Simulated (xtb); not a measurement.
**CH8BNP− (SMILES C[BH-](N)P): GFN2-xTB**

Wanted: a structure relaxation of CH8BNP−. 

The calculation is run with xtb 6.7.1 later snapshot.

5 further runs of the same task are left out: 5 set aside as unsound or not needed.

### 1 The system as given

The species is CH8BNP− (12 atoms), meant as a singlet with charge -1. As SMILES, `C[BH-](N)P`. All atoms were displaced at random from a relaxed shape. The run starts from this shape.

Bond lengths: C1–B2 1.754 Å, B2–N3 1.430 Å, B2–P4 2.111 Å, C1–H5 1.060 Å, C1–H6 0.995 Å, C1–H7 1.017 Å, B2–H8 1.248 Å, N3–H9 1.021 Å, N3–H10 1.098 Å, P4–H11 1.441 Å, P4–H12 1.316 Å. Some angles: C1–B2–N3 112.0°, C1–B2–P4 103.4°, N3–B2–P4 110.6°, C1–B2–H8 108.7°, N3–B2–H8 116.1°, P4–B2–H8 105.0°, B2–C1–H5 112.2°, B2–C1–H6 104.1°, B2–C1–H7 105.9°, B2–N3–H9 109.7°.

### 2 A geometry optimisation at GFN2-xTB

The input, input.inp:

```
$chrg -1
$spin 0
$end
```

The input, mol.xyz:

```xyz
12

C     -1.08786     1.11216     0.00616
B      0.27691     0.06965     0.36487
N      1.51229     0.62832    -0.08902
P     -0.17060    -1.70212    -0.69254
H     -2.01460     0.65568     0.24360
H     -1.07938     1.19107    -0.98579
H     -0.91566     1.97852     0.50946
H      0.22891    -0.25227     1.56982
H      2.27639    -0.02127     0.10426
H      1.46385     0.91976    -1.14632
H     -1.22883    -2.11572     0.19324
H      0.67084    -2.44236    -0.00207
```

Run with:

```
$ xtb -o tight -I input.inp -- mol.xyz > mol.out
```

Log:

```text
* xtb version 6.7.1
[...]
          :  # basis functions                  30          :
[...]
          :  # electrons                        26          :
[...]
          :  Hamiltonian                  GFN2-xTB          :
[...]
          :  net charge                         -1          :
          :  unpaired electrons                  0          :
[...]
   *** convergence criteria satisfied after 13 iterations ***
[...]
   *** GEOMETRY OPTIMIZATION CONVERGED AFTER 10 ITERATIONS ***
[...]
   *** convergence criteria satisfied after 3 iterations ***
[...]
         ::                     SUMMARY                     ::
         :::::::::::::::::::::::::::::::::::::::::::::::::::::
         :: total energy             -13.089985247380 Eh    ::
         :: gradient norm              0.000265861427 Eh/a0 ::
         :: HOMO-LUMO gap              3.806438887740 eV    ::
         ::.................................................::
         :: SCC energy               -13.223173230671 Eh    ::
         :: -> isotropic ES            0.152279539735 Eh    ::
         :: -> anisotropic ES          0.009758076611 Eh    ::
         :: -> anisotropic XC          0.007774759366 Eh    ::
         :: -> dispersion             -0.008009911435 Eh    ::
         :: repulsion energy           0.133187983292 Eh    ::
         :: add. restraining           0.000000000000 Eh    ::
         :: total charge              -1.000000000000 e     ::
         :::::::::::::::::::::::::::::::::::::::::::::::::::::
[...]
        13        2.0000           -0.1456901              -3.9644 (HOMO)
        14                         -0.0058060              -0.1580 (LUMO)
[...]
     #   Z          covCN         q      C6AA      α(0)
     1   6          3.671    -0.154    23.754     6.986
     2   5          3.553     0.283    17.355     6.882
     3   7          2.560    -0.447    31.733     8.366
     4  15          2.873    -0.561   188.062    24.643
     5   1          0.924    -0.033     3.698     3.007
     6   1          0.924    -0.029     3.608     2.971
     7   1          0.924    -0.033     3.693     3.005
     8   1          0.922    -0.215    12.052     5.429
     9   1          0.860     0.086     1.933     2.178
    10   1          0.860     0.091     1.884     2.150
    11   1          0.977     0.007     2.923     2.671
    12   1          0.977     0.004     2.979     2.697
[...]
molecular dipole:
                 x           y           z       tot (Debye)
 q only:        0.098       0.985       0.184
   full:        0.047       0.944       0.171       2.442
molecular quadrupole (traceless):
[...]
          | TOTAL ENERGY              -13.089985247380 Eh   |
          | GRADIENT NORM               0.000265861427 Eh/α |
          | HOMO-LUMO GAP               3.806438887740 eV   |
           -------------------------------------------------
[...]
```

Standard error:

```text
normal termination of xtb
```

Run time: 0.066 s. Hardware: 1 thread of Arm Neoverse V1, shared host.

Steps, from the record of the run:

```
step  energy from the first frame kept (eV)
   0                                 0.0000
   1                                -0.6806
   2                                -0.7989
   3                                -0.8063
   4                                -0.8086
   5                                -0.8093
   6                                -0.8096
   7                                -0.8097
   8                                -0.8098
   9                                -0.8098
```

After the run. Bond lengths: C1–B2 1.631 Å, B2–N3 1.516 Å, B2–P4 2.118 Å, C1–H5 1.092 Å, C1–H6 1.092 Å, C1–H7 1.093 Å, B2–H8 1.209 Å, N3–H9 1.014 Å, N3–H10 1.014 Å, P4–H11 1.381 Å, P4–H12 1.384 Å. Some angles: C1–B2–N3 111.3°, C1–B2–P4 106.8°, N3–B2–P4 109.5°, C1–B2–H8 113.6°, N3–B2–H8 110.7°, P4–B2–H8 104.7°, B2–C1–H5 111.9°, B2–C1–H6 112.2°, B2–C1–H7 111.0°, B2–N3–H9 112.3°.

### 3 What came out

Level: GFN2-xTB.

```
                      quantity          value
       total energy at the end   -13.08999 Eh
                   HOMO energy       -3.96 eV
                   LUMO energy       -0.16 eV
                 HOMO–LUMO gap        3.81 eV
             dispersion energy  -21.03 kJ/mol
mean polarisability (D4 model)     71.0 bohr³
```

**Reading.** At the final geometry: Bond lengths: C1–B2 1.631 Å, B2–N3 1.516 Å, B2–P4 2.118 Å, C1–H5 1.092 Å, C1–H6 1.092 Å, C1–H7 1.093 Å, B2–H8 1.209 Å, N3–H9 1.014 Å, N3–H10 1.014 Å, P4–H11 1.381 Å, P4–H12 1.384 Å. Some angles: C1–B2–N3 111.3°, C1–B2–P4 106.8°, N3–B2–P4 109.5°, C1–B2–H8 113.6°, N3–B2–H8 110.7°, P4–B2–H8 104.7°, B2–C1–H5 111.9°, B2–C1–H6 112.2°, B2–C1–H7 111.0°, B2–N3–H9 112.3°. The optimisation took 10 steps and changed the energy by -0.810 eV.
